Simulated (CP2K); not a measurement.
**BLYP-D3(BJ)/DZVP-MOLOPT-SR-GTH (core potential) run of SiNH4ClO (SMILES N[SiH](O)Cl)**

What is the vertical ionisation energy of SiNH4ClO at BLYP-D3(BJ)/DZVP-MOLOPT-SR-GTH (core potential)? 

The results are computed with CP2K 2026.2.

1 further run of the same task is left out (set aside as unsound or not needed).

### Step 1. The structure to begin with

SiNH4ClO has 8 atoms, charge 0, and is taken as a singlet. SMILES: `N[SiH](O)Cl`. The coordinates come from a PBE0-D4/def2-TZVP relaxation. This is one conformer, not always the lowest.

Bond lengths: N1–Si2 1.700 Å, Si2–O3 1.631 Å, Si2–Cl4 2.058 Å, N1–H5 1.006 Å, N1–H6 1.007 Å, Si2–H7 1.474 Å, O3–H8 0.960 Å. Angles: N1–Si2–O3 111.2°, N1–Si2–Cl4 104.5°, O3–Si2–Cl4 112.6°, N1–Si2–H7 117.4°, O3–Si2–H7 103.8°, Cl4–Si2–H7 107.5°, Si2–N1–H5 120.7°, Si2–N1–H6 121.4°, Si2–O3–H8 116.7°, H5–N1–H6 112.4°.

### Step 2. A single-point energy at BLYP-D3(BJ)/DZVP-MOLOPT-SR-GTH (core potential)

qs.inp

```
&FORCE_EVAL
  METHOD Quickstep
  &DFT
    BASIS_SET_FILE_NAME BASIS_MOLOPT
    POTENTIAL_FILE_NAME GTH_POTENTIALS
    CHARGE 0
    MULTIPLICITY 1
    &QS
      METHOD GPW
      EPS_DEFAULT 1.0E-10
    &END QS
    &MGRID
      CUTOFF 400
      REL_CUTOFF 50
      NGRIDS 4
    &END MGRID
    &POISSON
      PERIODIC NONE
      POISSON_SOLVER MULTIPOLE
    &END POISSON
    &SCF
      SCF_GUESS ATOMIC
      EPS_SCF 1.0E-06
      MAX_SCF 80
      ADDED_MOS 10
      &DIAGONALIZATION
        ALGORITHM STANDARD
      &END DIAGONALIZATION
      &MIXING
        METHOD BROYDEN_MIXING
        ALPHA 0.4
        NBUFFER 4
      &END MIXING
    &END SCF
    &XC
      &XC_FUNCTIONAL BLYP
      &END XC_FUNCTIONAL
      &VDW_POTENTIAL
        POTENTIAL_TYPE PAIR_POTENTIAL
        &PAIR_POTENTIAL
          TYPE DFTD3(BJ)
          PARAMETER_FILE_NAME dftd3.dat
          REFERENCE_FUNCTIONAL BLYP
          R_CUTOFF 15
        &END PAIR_POTENTIAL
      &END VDW_POTENTIAL
    &END XC
    &PRINT
      &MOMENTS
        PERIODIC F
        REFERENCE COM
        MAX_MOMENT 1
      &END MOMENTS
      &MO ON
        ENERGIES T
        OCCUPATION_NUMBERS T
        NDIGITS 6
        &EACH
          QS_SCF 0
        &END EACH
        ADD_LAST NUMERIC
      &END MO
      &HIRSHFELD OFF
      &END HIRSHFELD
    &END PRINT
  &END DFT
  &SUBSYS
    &CELL
      ABC [angstrom] 10.1 10.4 10.3
      PERIODIC NONE
    &END CELL
    &COORD
      N     -0.749800     0.885600    -0.289000
      Si     0.524400    -0.226200    -0.115300
      O      0.551300    -0.861300     1.386900
      Cl     0.173100    -1.641600    -1.566900
      H     -1.217200     0.998000    -1.172700
      H     -0.806900     1.712400     0.283000
      H      1.896700     0.277200    -0.308600
      H     -0.279500    -1.201200     1.726700
    &END COORD
    &TOPOLOGY
      &CENTER_COORDINATES
      &END CENTER_COORDINATES
    &END TOPOLOGY
    &KIND N
      BASIS_SET DZVP-MOLOPT-SR-GTH-q5
      POTENTIAL GTH-BLYP-q5
    &END KIND
    &KIND Si
      BASIS_SET DZVP-MOLOPT-SR-GTH-q4
      POTENTIAL GTH-BLYP-q4
    &END KIND
    &KIND O
      BASIS_SET DZVP-MOLOPT-SR-GTH-q6
      POTENTIAL GTH-BLYP-q6
    &END KIND
    &KIND Cl
      BASIS_SET DZVP-MOLOPT-SR-GTH-q7
      POTENTIAL GTH-BLYP-q7
    &END KIND
    &KIND H
      BASIS_SET DZVP-MOLOPT-SR-GTH-q1
      POTENTIAL GTH-BLYP-q1
    &END KIND
  &END SUBSYS
&END FORCE_EVAL

&GLOBAL
  PROJECT qs
  RUN_TYPE ENERGY
  PRINT_LEVEL MEDIUM
&END GLOBAL
```

Started as:

```
$ OMP_NUM_THREADS=1 cp2k.psmp -i qs.inp > qs.out 2>&1
```

Output:

```text
CP2K| version string:                                       CP2K version 2026.2
[...]
 GLOBAL| Method name                                                        CP2K
[...]
 GLOBAL| Run type                                                         ENERGY
[...]
 DFT| Spin restricted Kohn-Sham (RKS) calculation                            RKS
 DFT| Multiplicity                                                             1
[...]
 DFT| Charge                                                                   0
[...]
 FUNCTIONAL| BECKE88:
 FUNCTIONAL| LYP:
[...]
 QS| Method:                                                                 GPW
[...]
 QS| Density cutoff [a.u.]:                                                200.0
[...]
 QS| Relative density cutoff [a.u.]:                                        25.0
[...]
                             - Atoms:                                          8
[...]
                             - Spherical basis functions:                     72
[...]
 Number of electrons:                                                         26
[...]
     1 NoMix/Diag. 0.40E+00    1.8     1.25754617       -46.7754939876 -4.68E+01
[...]
    22 Broy./Diag. 0.40E+00    2.6     0.00000078       -47.2842423829 -4.28E-06
  *** SCF run converged in    22 steps ***
[...]
  Overlap energy of the core charge distribution:               0.00000026375561
  Self energy of the core charge distribution:               -116.26472874409524
  Core Hamiltonian energy:                                     31.59970916946297
  Hartree energy:                                              49.02282619409946
  Exchange-correlation energy:                                -11.62830766564793
  Dispersion energy:                                           -0.01374160048861
  Total energy:                                               -47.28424238291374
[...]
                     Mulliken Population Analysis
 #  Atom  Element  Kind  Atomic population                           Net charge
       1     N        1          5.246068                             -0.246068
       2     Si       2          3.610966                              0.389034
       3     O        3          6.365198                             -0.365198
       4     Cl       4          7.187124                             -0.187124
       5     H        5          0.889983                              0.110017
       6     H        5          0.894441                              0.105559
       7     H        5          0.958396                              0.041604
       8     H        5          0.847823                              0.152177
 # Total charge                             26.000000                 -0.000000
[...]
  Dipole moment [Debye]
    X= -0.1598221E+01 Y=  0.1722886E+01 Z=  0.4719734E+00  Total=      2.3969571
 ENERGY| Total FORCE_EVAL ( QS ) energy [hartree]            -47.284242382913739
[...]
```

It took 55 s on 1 thread of Intel Xeon at 2.70GHz, shared host; peak memory 1.3 GiB.

### Step 3. The doublet cation

molecule.inp

```
&GLOBAL
  PROJECT_NAME molecule
  RUN_TYPE ENERGY
  PRINT_LEVEL MEDIUM
&END

&FORCE_EVAL
  METHOD Quickstep
  &DFT
    BASIS_SET_FILE_NAME BASIS_MOLOPT
    POTENTIAL_FILE_NAME GTH_POTENTIALS
    CHARGE 1
    MULTIPLICITY 2
    UKS T
    &QS
      METHOD GPW
      EPS_DEFAULT 1.0E-10
    &END
    &MGRID
      CUTOFF 400
      REL_CUTOFF 50
      NGRIDS 4
    &END
    &POISSON
      PERIODIC NONE
      POISSON_SOLVER MULTIPOLE
    &END
    &SCF
      SCF_GUESS ATOMIC
      EPS_SCF 1.0E-05
      MAX_SCF 40
      &OT
        MINIMIZER DIIS
        PRECONDITIONER FULL_ALL
      &END
      &OUTER_SCF
        EPS_SCF 1.0E-05
        MAX_SCF 2
      &END
    &END
    &XC
      &XC_FUNCTIONAL BLYP
      &END
      &VDW_POTENTIAL
        POTENTIAL_TYPE PAIR_POTENTIAL
        &PAIR_POTENTIAL
          TYPE DFTD3(BJ)
          PARAMETER_FILE_NAME dftd3.dat
          REFERENCE_FUNCTIONAL BLYP
          R_CUTOFF 15
        &END
      &END
    &END
    # extra output
    &PRINT
      &MOMENTS
        PERIODIC F
        REFERENCE COM
        MAX_MOMENT 1
      &END
      &MO_CUBES
        NLUMO 2
        NHOMO -1
        WRITE_CUBE F
      &END
      &HIRSHFELD OFF
      &END
    &END
  &END
  &SUBSYS
    &CELL
      ABC 10.1 10.4 10.3
      PERIODIC NONE
    &END
    &COORD
      N     -0.749800     0.885600    -0.289000
      Si     0.524400    -0.226200    -0.115300
      O      0.551300    -0.861300     1.386900
      Cl     0.173100    -1.641600    -1.566900
      H     -1.217200     0.998000    -1.172700
      H     -0.806900     1.712400     0.283000
      H      1.896700     0.277200    -0.308600
      H     -0.279500    -1.201200     1.726700
    &END
    &TOPOLOGY
      &CENTER_COORDINATES
      &END
    &END
    &KIND N
      BASIS_SET DZVP-MOLOPT-SR-GTH-q5
      POTENTIAL GTH-BLYP-q5
    &END
    &KIND Si
      BASIS_SET DZVP-MOLOPT-SR-GTH-q4
      POTENTIAL GTH-BLYP-q4
    &END
    &KIND O
      BASIS_SET DZVP-MOLOPT-SR-GTH-q6
      POTENTIAL GTH-BLYP-q6
    &END
    &KIND Cl
      BASIS_SET DZVP-MOLOPT-SR-GTH-q7
      POTENTIAL GTH-BLYP-q7
    &END
    &KIND H
      BASIS_SET DZVP-MOLOPT-SR-GTH-q1
      POTENTIAL GTH-BLYP-q1
    &END
  &END
&END
```

Started as:

```
$ OMP_NUM_THREADS=1 cp2k.psmp -i molecule.inp -o molecule.out
```

Output, shortened:

```text
CP2K| version string:                                       CP2K version 2026.2
[...]
 GLOBAL| Method name                                                        CP2K
[...]
 GLOBAL| Run type                                                         ENERGY
[...]
 DFT| Spin unrestricted (spin-polarized) Kohn-Sham calculation               UKS
 DFT| Multiplicity                                                             2
[...]
 DFT| Charge                                                                   1
[...]
 FUNCTIONAL| BECKE88:
 FUNCTIONAL| LYP:
[...]
 QS| Method:                                                                 GPW
[...]
 QS| Density cutoff [a.u.]:                                                200.0
[...]
 QS| Relative density cutoff [a.u.]:                                        25.0
[...]
                             - Atoms:                                          8
[...]
                             - Spherical basis functions:                     72
[...]
 Number of electrons:                                                         13
[...]
     1 OT DIIS     0.15E+00    3.6     0.12391314       -43.8584347229 -4.39E+01
[...]
    13 OT DIIS     0.15E+00    4.0     0.00000527       -46.9239975448 -4.52E-08
  *** SCF run converged in    13 steps ***
[...]
  Overlap energy of the core charge distribution:               0.00000026375561
  Self energy of the core charge distribution:               -116.26472874409524
  Core Hamiltonian energy:                                     31.26830932290266
  Hartree energy:                                              49.37562929977473
  Exchange-correlation energy:                                -11.28946608665336
  Dispersion energy:                                           -0.01374160048861
  Total energy:                                               -46.92399754480422
[...]
                     Mulliken Population Analysis
 #  Atom  Element  Kind  Atomic population (alpha,beta) Net charge  Spin moment
       1     N        1         2.773552     2.161466     0.064982     0.612086
       2     Si       2         1.735215     1.757965     0.506821    -0.022750
       3     O        3         3.192839     3.055325    -0.248164     0.137513
[...]
  Dipole moment [Debye]
    X= -0.2742879E+01 Y=  0.4445300E+01 Z=  0.7404258E+00  Total=      5.2756330
[...]
 HOMO - LUMO gap [eV] :    0.237707
 ENERGY| Total FORCE_EVAL ( QS ) energy [hartree]            -46.923997544804216
[...]
```

Wall time 6.2 min (1 thread of Intel Xeon at 2.70GHz, shared host); peak memory 1.1 GiB.

### Step 4. Summary of results

Level: BLYP-D3(BJ)/DZVP-MOLOPT-SR-GTH (core potential).

| quantity | value |
| --- | --- |
| singlet SiNH4ClO: total energy | -47.28424 Eh |
| singlet SiNH4ClO: dipole moment | 2.40 D |
| singlet SiNH4ClO: HOMO energy | -6.40 eV |
| singlet SiNH4ClO: LUMO energy | 0.64 eV |
| singlet SiNH4ClO: HOMO–LUMO gap | 7.04 eV |
| singlet SiNH4ClO: dispersion energy | -36.08 kJ/mol |
| doublet cation: total energy | -46.92400 Eh |
| doublet cation: HOMO energy (highest over α and β) | -13.22 eV |
| doublet cation: LUMO energy (lowest over α and β) | -12.98 eV |
| doublet cation: dispersion energy | -36.08 kJ/mol |
| doublet cation: ⟨S²⟩ | 0.755 |
| vertical ionisation energy (to the doublet cation) | 9.803 eV |

Removing an electron at fixed nuclei costs 9.80 eV (946 kJ/mol). The negative HOMO energy of the first species, 6.40 eV, lies 3.40 eV below that difference.
